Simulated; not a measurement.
# Sn3TePt: from a guess to a relaxed structure

The task: take a trial cell of Sn3TePt to zero force and stress.

Program: an electronic-structure code. Level of theory: DFT PBE, scalar-relativistic, plane waves, PAW. These are calculated values, not measurements.

## Step 1: Starting point

The structure is cubic, space group Pm-3m (No. 221). Conventional cell: a = 5.030 Å, b = 5.030 Å, c = 5.030 Å, α = 90.00°, β = 90.00°, γ = 90.00°. Sn (site symmetry 4/mmm) is surrounded by 2 Pt at 2.52 Å and 8 Sn at 3.56 Å and 4 Te at 3.56 Å. Around Te (site symmetry m-3m) lie 12 Sn at 3.56 Å. Pt (site symmetry m-3m) is surrounded by 6 Sn at 2.52 Å.

Structure file:

```cif
data_structure
_symmetry_space_group_name_H-M 'P 1'
_symmetry_Int_Tables_number 1
_cell_length_a 5.0303
_cell_length_b 5.0303
_cell_length_c 5.0303
_cell_angle_alpha 90.000
_cell_angle_beta 90.000
_cell_angle_gamma 90.000
_cell_volume 127.28
loop_
_atom_site_label
_atom_site_type_symbol
_atom_site_fract_x
_atom_site_fract_y
_atom_site_fract_z
_atom_site_occupancy
Sn1 Sn 0.50000 0.50000 0.00000 1
Sn2 Sn 0.50000 0.00000 0.50000 1
Sn3 Sn 0.00000 0.50000 0.50000 1
Te1 Te 0.00000 0.00000 0.00000 1
Pt1 Pt 0.50000 0.50000 0.50000 1
```

The cell is invented: species swapped into a database cell of Mn3GaN (Pm-3m, No. 221), with Sn on the Mn sites, Te on the Ga sites and Pt on the N sites. Lengths come from tabulated atomic sizes and are only a guess.

## Step 2: Probe: one point on a coarse mesh

Contents of input.yaml:

```yaml
crystal:
  lattice:
    - [5.03027131, 0.0, 0.0]
    - [0.0, 5.03027131, 0.0]
    - [0.0, 0.0, 5.03027131]
  atoms:
    - { symbol: Sn, position: [0.5, 0.5, 0.0] }
    - { symbol: Sn, position: [0.5, 0.0, 0.5] }
    - { symbol: Sn, position: [0.0, 0.5, 0.5] }
    - { symbol: Te, position: [0.0, 0.0, 0.0] }
    - { symbol: Pt, position: [0.5, 0.5, 0.5] }
basis:
  ecutwfc: 420
kpoints:
  mp_grid: { grid: [4, 4, 4] }
hamiltonian:
  xc: pbe
scf:
  occupations: { method: gaussian, width: 0.1 }
  lower_state_search: "off"
output:
  forces: true
  stress: true
  eigenvalues: true
```

On the command line:

```console
> dft run input.yaml --threads 1 --pin off --max-ram 2560MiB --backend cpu --events-out ev --progress --plain --runs-dir out
```

The program printed (excerpt; [...] marks lines left out):

```text
Warning: RAYON_NUM_THREADS=1 ignored (pool sized by the plan → 1); use --threads N
[...]
Pseudopotentials: kind: paw
Pseudopotential: Sn, paw, valence charge 14, recommended cutoff 420 eV (normal), Sn.paw
Pseudopotential: Te, paw, valence charge 16, recommended cutoff 420 eV (normal), Te.paw
Pseudopotential: Pt, paw, valence charge 18, recommended cutoff 420 eV (normal), Pt.paw
Functional definition: PBE
[...]
Crystal: 5 atoms, lattice volume = 127.284 Å³
Basis set: ecut = 420 eV, 2517 PW (Γ), exchange–correlation on 72×72×72 points (8 copies of the dense FFT grid, shifted against one another)
Bands: 46, of which v1, the nominal top of the filled ones, is band 38 counted from 1 (37 counted from 0)
Symmetry: 48 space group operations
Space group: Pm-3m (ITA 221), of the structure as read, at distance tolerance 5.0e-5 Å
k-points: 10 of 64
[...]
SCF iter   1: F=—  HF=-37575.290561 eV  |F-HF|=—  |Δ(HF+E_count)|=         —  Δρ=5.96e-3  dr2=1.25e-1  ethr=1.77e-3  ⟨swp⟩=7.2  Hψ=1894  notcnv=0
[...]
SCF iter   7: F=-37575.268964 eV  HF=-37575.268964 eV  |F-HF|=3.69e-8  |Δ(HF+E_count)|=   3.74e-9  Δρ=6.07e-6  dr2=6.25e-8  ethr=1.32e-10  ⟨swp⟩=11.4  Hψ=2173  notcnv=0
[...]
SCF converged after 7 iterations
Free energy (F): -37575.268964 eV
[...]
E sigma→0 (E₀):  -37575.258038 eV
Entropy (-TS):   -0.021852 eV (-4.370 meV/atom)
Fermi energy:    12.749659 eV
[...]
--- Forces (eV/Å), atoms counted from 1 ---
  atom   1  Sn     0.00000000     0.00000000     0.00000000
  atom   2  Sn    -0.00000000    -0.00000000     0.00000000
  atom   3  Sn     0.00000000     0.00000000     0.00000000
  atom   4  Te    -0.00000000     0.00000000     0.00000000
  atom   5  Pt     0.00000000     0.00000000     0.00000000
[...]
--- Stress (GPa, compression-positive) ---
       12.479940       0.000000       0.000000
        0.000000      12.479940       0.000000
        0.000000       0.000000      12.479940
  P = ⅓ Tr σ = 12.4799 GPa (124.799 kbar)
--- Band table (eV; the first three rows and the last of 10) ---
[...]
```

It took 2.8 s on 1 thread of Intel Xeon Platinum 8488C (Sapphire Rapids), shared host; peak memory 0.45 GiB.

From the probe: pressure 12.5 GPa, largest force 0.00 eV/Å, gap on this mesh none (metal). A guess like this is first relaxed loosely on the coarse mesh.

## Step 3: Coarse relaxation

input.yaml, as its differences from that of step 2:

```diff
@@ -24 +24,6 @@
   eigenvalues: true
+relax:
+  adjacent_minimum: "off"
+  f_tol: 0.04
+  max_steps: 70
+  cell: { stress_tol: 0.4 }
```

On the command line:

```console
> dft run input.yaml --threads 1 --pin off --max-ram 2560MiB --backend cpu --events-out ev --progress --plain --runs-dir out
```

The program printed:

```text
Warning: RAYON_NUM_THREADS=1 ignored (pool sized by the plan → 1); use --threads N
Engine: dft, x86_64-unknown-linux-gnu
[... 5 set-up lines as earlier in the session ...]
  parameter kappa = 0.804
  parameter beta = 0.06672455060314922
  exchange = pbe_x(kappa = kappa, mu = beta*pi^2/3)
  correlation = pbe_c(beta = beta)
Crystal: 5 atoms, lattice volume = 127.284 Å³
Basis set: ecut = 420 eV, 2517 PW (Γ), exchange–correlation on 72×72×72 points (8 copies of the dense FFT grid, shifted against one another)
Bands: 46, of which v1, the nominal top of the filled ones, is band 38 counted from 1 (37 counted from 0)
[... 2 set-up lines as earlier in the session ...]
k-points: 10 of 64
Non-local potential: Sn, projectors of the file, l = 0: 2, l = 1: 2, l = 2: 2, l = 3: 2
Non-local potential: Te, projectors of the file, l = 0: 2, l = 1: 2, l = 2: 2, l = 3: 2
Non-local potential: Pt, projectors of the file, l = 0: 3, l = 1: 2, l = 2: 2, l = 3: 1
PAW form: soft (Blöchl's): semilocal exchange-correlation on the pseudo side does not see the compensation charge
PAW one-centre angular grid: Sn, 590 points (default); XC on 64 Gauss nodes
PAW one-centre angular grid: Te, 590 points (default); XC on 64 Gauss nodes
PAW one-centre angular grid: Pt, 590 points (default); XC on 64 Gauss nodes
Initial density: superposition of atomic densities (neutral atoms: chi_scale 0, normalization atom), corrected by the library's trained network
Initial wavefunctions: pseudopotential atomic-orbital guess
Functional: x = pbe(κ = 0.804, μ = 0.2195149727645171), c = pbe(β = 0.06672455060314922)
SCF iter   1: F=—  HF=-37575.290562 eV  |F-HF|=—  |Δ(HF+E_count)|=         —  Δρ=5.96e-3  dr2=1.25e-1  ethr=1.77e-3  ⟨swp⟩=7.2  Hψ=1894  notcnv=0
preconditioner: auto → Kerker (q_TF=auto, 2.504 Å⁻¹)  [metal: Δε(μ)=0.044 eV  Ē_g=16.780 eV  σ=0.100 eV  W_gap=0.24  n_scr=32 (ndim 8)  ℏωp=25.1 eV  f_vac=0.000  D(μ)=5.71/eV (n_scr^D=56)]
SCF iter   2: F=—  HF=-37575.271661 eV  |F-HF|=—  |Δ(HF+E_count)|=   1.89e-2  Δρ=2.17e-3  dr2=1.13e-2  ethr=1.64e-4  ⟨swp⟩=1.5  Hψ=577  notcnv=0
SCF iter   3: F=—  HF=-37575.269902 eV  |F-HF|=—  |Δ(HF+E_count)|=   1.76e-3  Δρ=1.28e-3  dr2=3.63e-3  ethr=1.49e-5  ⟨swp⟩=1.5  Hψ=470  notcnv=0
SCF iter   4: F=—  HF=-37575.268983 eV  |F-HF|=—  |Δ(HF+E_count)|=   9.19e-4  Δρ=2.28e-4  dr2=8.91e-5  ethr=4.78e-6  ⟨swp⟩=2.0  Hψ=815  notcnv=0
SCF iter   5: F=—  HF=-37575.268965 eV  |F-HF|=—  |Δ(HF+E_count)|=   1.85e-5  Δρ=7.26e-5  dr2=8.36e-6  ethr=1.17e-7  ⟨swp⟩=2.0  Hψ=817  notcnv=0
SCF iter   6: F=—  HF=-37575.268964 eV  |F-HF|=—  |Δ(HF+E_count)|=   4.96e-7  Δρ=1.41e-5  dr2=2.43e-7  ethr=1.10e-8  ⟨swp⟩=2.9  Hψ=810  notcnv=0
SCF iter   7: F=-37575.268964 eV  HF=-37575.268964 eV  |F-HF|=3.68e-8  |Δ(HF+E_count)|=   4.05e-9  Δρ=6.07e-6  dr2=6.24e-8  ethr=1.32e-10  ⟨swp⟩=11.3  Hψ=2172  notcnv=0
SCF 1 converged in 7 iterations: F = -37575.268964 eV  dr2 = 6.24e-8
relax step   1: F+E_penalty+E_count = -37575.26896407 eV  Δ(F+E_penalty+E_count) = +0.000e0 eV  max|allowed force component| = 2.815e-28 eV/Å  Δτ_max = 0.0000 Å  P = +12.480 GPa  Ω = 127.284 Å³  (7 SCF iters, dr2 threshold 1.00e-7 eV, accepted)
Crystal: 5 atoms, lattice volume = 146.822 Å³
Basis set: ecut = 420 eV, 2897 PW (Γ), exchange–correlation on 72×72×72 points (8 copies of the dense FFT grid, shifted against one another)
Initial density: handed on by an earlier stage of this run
Initial wavefunctions: those handed on with the density
iter 1 solved again at ethr=3.64e-4 eV; its pass at ethr=3.10e-3 eV (dr2=2.77e-1 eV) is discarded
SCF iter   1: F=—  HF=-37576.104065 eV  |F-HF|=—  |Δ(HF+E_count)|=         —  Δρ=1.01e-2  dr2=2.78e-1  ethr=3.64e-4  ⟨swp⟩=1.0  Hψ=2601  notcnv=0
preconditioner: auto → Resta (q_TF=auto, 2.445 Å⁻¹)  ε∞=3.1  [insulator: Δε(μ)=0.285 eV  Ē_g=16.145 eV  σ=0.100 eV  W_gap=0.77  n_scr=32 (ndim 8)  ℏωp=23.3 eV  f_vac=0.000  D(μ)=1.29/eV (n_scr^D=6)  ε∞_Penn≈3.1]
SCF iter   2: F=—  HF=-37576.060263 eV  |F-HF|=—  |Δ(HF+E_count)|=   4.38e-2  Δρ=4.24e-3  dr2=4.20e-2  ethr=3.64e-4  ⟨swp⟩=2.0  Hψ=591  notcnv=0
SCF iter   3: F=—  HF=-37576.052950 eV  |F-HF|=—  |Δ(HF+E_count)|=   7.31e-3  Δρ=8.39e-4  dr2=9.72e-4  ethr=5.53e-5  ⟨swp⟩=2.0  Hψ=552  notcnv=0
SCF iter   4: F=—  HF=-37576.052966 eV  |F-HF|=—  |Δ(HF+E_count)|=   1.65e-5  Δρ=1.19e-4  dr2=2.31e-5  ethr=1.28e-6  ⟨swp⟩=2.0  Hψ=867  notcnv=0
SCF iter   5: F=—  HF=-37576.052936 eV  |F-HF|=—  |Δ(HF+E_count)|=   3.02e-5  Δρ=2.25e-5  dr2=9.40e-7  ethr=3.04e-8  ⟨swp⟩=2.0  Hψ=583  notcnv=0
SCF iter   6: F=-37576.052936 eV  HF=-37576.052936 eV  |F-HF|=4.95e-8  |Δ(HF+E_count)|=   2.17e-7  Δρ=9.12e-6  dr2=9.39e-8  ethr=6.58e-10  ⟨swp⟩=9.5  Hψ=2139  notcnv=0
SCF 2 converged in 6 iterations: F = -37576.052936 eV  dr2 = 9.39e-8
relax step   2: F+E_penalty+E_count = -37576.05293619 eV  Δ(F+E_penalty+E_count) = -7.840e-1 eV  max|allowed force component| = 1.565e-29 eV/Å  Δτ_max = 0.0000 Å  P = +1.388 GPa  Ω = 146.822 Å³  energy of the carried Pulay correction = -7.297e-3 eV  (6 SCF iters, dr2 threshold 5.00e-7 eV, accepted)
Crystal: 5 atoms, lattice volume = 149.693 Å³
Basis set: ecut = 420 eV, 2945 PW (Γ), exchange–correlation on 72×72×72 points (8 copies of the dense FFT grid, shifted against one another)
iter 1 solved again at ethr=2.15e-6 eV; its pass at ethr=3.10e-3 eV (dr2=1.64e-3 eV) is discarded
SCF iter   1: F=—  HF=-37576.066169 eV  |F-HF|=—  |Δ(HF+E_count)|=         —  Δρ=9.44e-4  dr2=1.86e-3  ethr=2.15e-6  ⟨swp⟩=2.5  Hψ=2162  notcnv=0
preconditioner: auto → Resta (q_TF=auto, 2.437 Å⁻¹)  ε∞=3.1  [insulator: Δε(μ)=0.285 eV  Ē_g=16.050 eV  σ=0.100 eV  W_gap=0.77  n_scr=32 (ndim 8)  ℏωp=23.1 eV  f_vac=0.000  D(μ)=1.31/eV (n_scr^D=6)  ε∞_Penn≈3.1]
SCF iter   2: F=—  HF=-37576.065861 eV  |F-HF|=—  |Δ(HF+E_count)|=   3.08e-4  Δρ=4.26e-4  dr2=2.98e-4  ethr=2.15e-6  ⟨swp⟩=2.0  Hψ=507  notcnv=0
SCF iter   3: F=—  HF=-37576.065766 eV  |F-HF|=—  |Δ(HF+E_count)|=   9.50e-5  Δρ=8.17e-5  dr2=7.04e-6  ethr=3.93e-7  ⟨swp⟩=2.0  Hψ=560  notcnv=0
iter 4 did not close the SCF: its close was put off for the readings that it lacked (scf_convergence_deferred on its scf_iter line)
SCF iter   4: F=-37576.065767 eV  HF=-37576.065767 eV  |F-HF|=1.43e-8  |Δ(HF+E_count)|=   8.46e-7  Δρ=1.33e-5  dr2=2.72e-7  ethr=9.27e-9  ⟨swp⟩=2.0  Hψ=832  notcnv=0
iter 5 did not close the SCF: its close was put off for the readings that it lacked (scf_convergence_deferred on its scf_iter line)
SCF iter   5: F=-37576.065767 eV  HF=-37576.065767 eV  |F-HF|=3.14e-8  |Δ(HF+E_count)|=   6.88e-8  Δρ=4.73e-6  dr2=3.38e-8  ethr=3.57e-10  ⟨swp⟩=2.0  Hψ=832  notcnv=0
SCF iter   6: F=-37576.065767 eV  HF=-37576.065767 eV  |F-HF|=5.38e-10  |Δ(HF+E_count)|=   1.15e-8  Δρ=1.16e-6  dr2=2.05e-9  ethr=4.44e-11  ⟨swp⟩=3.2  Hψ=1737  notcnv=0
SCF 3 converged in 6 iterations: F = -37576.065767 eV  dr2 = 2.05e-9
relax step   3: F+E_penalty+E_count = -37576.06576685 eV  Δ(F+E_penalty+E_count) = -1.283e-2 eV  max|allowed force component| = 1.613e-29 eV/Å  Δτ_max = 0.0000 Å  P = +0.174 GPa  Ω = 149.693 Å³  energy of the carried Pulay correction = -8.284e-3 eV  (6 SCF iters, dr2 threshold 5.00e-7 eV, accepted)
Initial wavefunctions: pseudopotential atomic-orbital guess (no wavefunctions were taken with the density)
iter 1 solved again at ethr=6.78e-8 eV; its pass at ethr=3.10e-3 eV (dr2=5.15e-5 eV) is discarded
SCF iter   1: F=—  HF=-37576.071963 eV  |F-HF|=—  |Δ(HF+E_count)|=         —  Δρ=3.04e-4  dr2=8.84e-6  ethr=6.78e-8  ⟨swp⟩=4.0  Hψ=3156  notcnv=0
preconditioner: auto → Resta (q_TF=auto, 2.437 Å⁻¹)  ε∞=3.1  [insulator: Δε(μ)=0.284 eV  Ē_g=16.053 eV  σ=0.100 eV  W_gap=0.77  n_scr=32 (ndim 8)  ℏωp=23.1 eV  f_vac=0.000  D(μ)=1.32/eV (n_scr^D=6)  ε∞_Penn≈3.1]
SCF iter   2: F=—  HF=-37576.072657 eV  |F-HF|=—  |Δ(HF+E_count)|=   6.94e-4  Δρ=1.53e-4  dr2=2.21e-6  ethr=1.16e-8  ⟨swp⟩=2.0  Hψ=785  notcnv=0
SCF iter   3: F=—  HF=-37576.072909 eV  |F-HF|=—  |Δ(HF+E_count)|=   2.53e-4  Δρ=2.19e-5  dr2=7.79e-8  ethr=2.91e-9  ⟨swp⟩=2.0  Hψ=842  notcnv=0
iter 4 did not close the SCF: its close was put off for the readings that it lacked (scf_convergence_deferred on its scf_iter line)
SCF iter   4: F=-37576.072914 eV  HF=-37576.072914 eV  |F-HF|=1.81e-8  |Δ(HF+E_count)|=   4.57e-6  Δρ=1.67e-6  dr2=1.65e-9  ethr=1.02e-10  ⟨swp⟩=2.0  Hψ=794  notcnv=0
iter 5 did not close the SCF: its close was put off for the readings that it lacked (scf_convergence_deferred on its scf_iter line)
SCF iter   5: F=-37576.072914 eV  HF=-37576.072914 eV  |F-HF|=2.91e-11  |Δ(HF+E_count)|=   1.86e-8  Δρ=2.05e-7  dr2=6.50e-11  ethr=2.18e-12  ⟨swp⟩=3.0  Hψ=922  notcnv=0
SCF iter   6: F=-37576.072914 eV  HF=-37576.072914 eV  |F-HF|=2.18e-11  |Δ(HF+E_count)|=  4.37e-11  Δρ=6.40e-8  dr2=6.57e-12  ethr=1.00e-12  ⟨swp⟩=4.8  Hψ=1598  notcnv=0
SCF 4 converged in 6 iterations: F = -37576.072914 eV  dr2 = 6.57e-12
relax step   4: F+E_penalty+E_count = -37576.07291406 eV  Δ(F+E_penalty+E_count) = -7.147e-3 eV  max|allowed force component| = 4.581e-29 eV/Å  Δτ_max = 0.0000 Å  P = +0.165 GPa  Ω = 149.693 Å³  stress off target by 1.65e-1 GPa  SCF on the basis re-selected at this cell (its energy is not comparable with the rows above)  (6 SCF iters)
basis re-selected at this cell: Δ(F+E_penalty+E_count) = -7.147e-3 eV, ΔP = -0.010 GPa vs the last step (what re-selecting the basis moved, of the pressure what is left beyond the Pulay correction that the steps carried, after the strain that the cell walked since its last selection, with what the two solves' SCF thresholds leave and, on support functions, any second-order correction that the steps lacked; it is no measure of the basis error at this ecutwfc). This SCF's stress stands 1.65e-1 GPa from its target on what of the cell is left free (relax.cell.stress_tol is 4.00e-1 GPa) and its largest allowed force component is 4.58e-29 eV/Å (relax.f_tol is 4.00e-2 eV/Å): within both
SCF converged after 6 iterations
Free energy (F): -37576.072914 eV
Harris-Foulkes:  -37576.072914 eV  (|F-HF|=2.18e-11)
Internal energy: -37576.066333 eV  (E = F + TS)
E sigma→0 (E₀):  -37576.069624 eV
Entropy (-TS):   -0.006581 eV (-1.316 meV/atom)
Fermi energy:    10.140911 eV
--- Per-component energies (eV) ---
  E_band       = -913.177912
  E_kinetic    = 1374.497767
  E_local      = -7102.909000  (includes V_loc(G=0)·N_el)
  E_nonlocal   = -208.707374
  E_hartree    = 3722.927972
  E_xc         = -1533.318297
  E_vxc        = -693.795184  (∫ρ·V_xc dr)
  E_paw        = -26521.324739  (= ΣΔE_a)
  E_vpaw       = -1728.120158  (= ΣTr[D̂ρ^β])
  E_aug_tail   = -0.000014  (compensation charges beyond the density's cutoff)
  E_ewald      = -7307.232647
  E_smearing   = -0.006581  (= −TS)
  E_closure    = -0.000000  (closes the sum)
  Σ components = -37576.072914   (vs F -37576.072914, Δ=0.00e0)
--- Forces (eV/Å), atoms counted from 1 ---
  atom   1  Sn    -0.00000000     0.00000000     0.00000000
  atom   2  Sn     0.00000000    -0.00000000     0.00000000
  atom   3  Sn    -0.00000000     0.00000000    -0.00000000
  atom   4  Te     0.00000000    -0.00000000     0.00000000
  atom   5  Pt     0.00000000     0.00000000     0.00000000
  max |Σ_I F_I| component: 7.60e-29 eV/Å
--- Stress (GPa, compression-positive) ---
        0.164548       0.000000       0.000000
        0.000000       0.164548       0.000000
        0.000000       0.000000       0.164548
  P = ⅓ Tr σ = 0.1645 GPa (1.645 kbar)
--- Band table (eV; the first three rows and the last of 10) ---
  k-point 0: bands = ["-88.8134", "-43.0826", "-43.0826", "-43.0826", "-26.6775", "-26.6775", "-26.6775", "-26.6760", "-26.6760", "-12.0999", "-12.0999", "-12.0811", "-12.0811", "-12.0811", "-12.0596", "-11.9987", "-11.9856", "-11.9856", "-11.9856", "-11.9581", "-11.9581", "-11.8992", "-11.8992", "-11.8992", "-1.3422", "1.0287", "2.6979", "2.6979", "6.3156", "6.3156", "6.3156", "6.3910", "6.3910", "6.3910", "8.5179", "8.5179", "9.3871", "9.3871", "9.3871", "11.1001", "11.1001", "11.1001", "11.5645", "13.7358", "13.7358", "13.7358"]
  k-point 1: bands = ["-88.8134", "-43.0832", "-43.0826", "-43.0826", "-26.6775", "-26.6775", "-26.6775", "-26.6760", "-26.6760", "-12.0996", "-12.0947", "-12.0809", "-12.0809", "-12.0805", "-12.0645", "-11.9900", "-11.9861", "-11.9726", "-11.9726", "-11.9581", "-11.9483", "-11.9114", "-11.9114", "-11.8992", "-1.1334", "0.8587", "2.6263", "2.7308", "5.7682", "6.0006", "6.0006", "6.3937", "6.9310", "6.9310", "8.1150", "8.5736", "8.9478", "8.9478", "9.6604", "10.2961", "11.1825", "11.1825", "12.4205", "13.1381", "13.1381", "13.5455"]
  k-point 2: bands = ["-88.8134", "-43.0837", "-43.0826", "-43.0826", "-26.6775", "-26.6775", "-26.6775", "-26.6760", "-26.6760", "-12.0992", "-12.0864", "-12.0808", "-12.0808", "-12.0799", "-12.0725", "-11.9867", "-11.9849", "-11.9580", "-11.9431", "-11.9431", "-11.9400", "-11.9400", "-11.9349", "-11.8992", "-0.8359", "0.5214", "2.7648", "2.7765", "4.9803", "5.8664", "5.8664", "6.3964", "7.6937", "7.6937", "8.0341", "8.0341", "8.0346", "8.6698", "9.6991", "10.5512", "11.3440", "11.9043", "11.9043", "12.1255", "12.1255", "15.7053"]
  k-point 9: bands = ["-88.8133", "-43.0837", "-43.0837", "-43.0837", "-26.6775", "-26.6775", "-26.6775", "-26.6759", "-26.6759", "-12.0977", "-12.0892", "-12.0892", "-12.0892", "-12.0722", "-12.0722", "-11.9593", "-11.9593", "-11.9593", "-11.9270", "-11.9270", "-11.9270", "-11.9243", "-11.9243", "-11.9243", "-0.5255", "2.6993", "2.6993", "2.6993", "3.6186", "4.9668", "4.9668", "4.9668", "5.1845", "5.1845", "7.3863", "7.3863", "7.3863", "12.3218", "12.3218", "12.3218", "13.6210", "13.6210", "13.6210", "15.9270", "16.4744", "16.4744"]
--- Relaxed structure (3 steps of the walk, 3 accepted, 1 SCFs on fresh bases) ---
  F+E_penalty+E_count = -37576.07291406 eV   max|allowed force component| = 4.581e-29 eV/Å   (the final SCF, on the basis selected at the relaxed cell)
  cell:  # Å, volume = 149.6934 Å³
    - [5.309670635592461, -1.5728427879162425e-33, -1.0271626370065256e-33]
    - [-1.95802877679369e-33, 5.309670635592461, -5.135813185032628e-34]
    - [-1.2839532962581571e-33, -5.135813185032628e-34, 5.309670635592461]
  atoms:
    - { symbol: Sn, position: [0.5, 0.5, 1.5314720226369734e-35] }
    - { symbol: Sn, position: [0.5, -2.47587976993286e-34, 0.5] }
    - { symbol: Sn, position: [9.699322810079427e-35, 0.5, 0.5] }
    - { symbol: Te, position: [2.2461589665387534e-34, -2.093011764273733e-34, -3.573434719489751e-35] }
    - { symbol: Pt, position: [0.5, 0.5, 0.5] }
```

It took 17 s on 1 thread of Intel Xeon Platinum 8488C (Sapphire Rapids), shared host; peak memory 0.48 GiB.

Step by step:

```
step  E - E(step 1) (eV/cell)  largest force component (eV/Å)  pressure (GPa)  volume (Å³)
   1                   0.0000                          0.0000           12.48       127.28
   2                  -0.7840                          0.0000            1.39       146.82
   3                  -0.7968                          0.0000            0.17       149.69
   4                  -0.8039                          0.0000            0.16       149.69
```

Step 1 is the start. Step 4 repeats the geometry before it on a plane-wave basis chosen anew for that cell, so its energy need not be comparable with the rows above.

|  | before | after | change |
| --- | --- | --- | --- |
| a (Å) | 5.030 | 5.310 | +5.6 % |
| b (Å) | 5.030 | 5.310 | +5.6 % |
| c (Å) | 5.030 | 5.310 | +5.6 % |
| volume (Å³/atom) | 25.46 | 29.94 | +17.6 % |
| shortest distance (Å) | 2.515 | 2.655 | +5.6 % |
| space group (0.01 Å) | Pm-3m | Pm-3m | same |

Forces and stress were held to the start's 48 operations: a distortion of lower symmetry was not tested.

(Continued in part 2 of 2.)
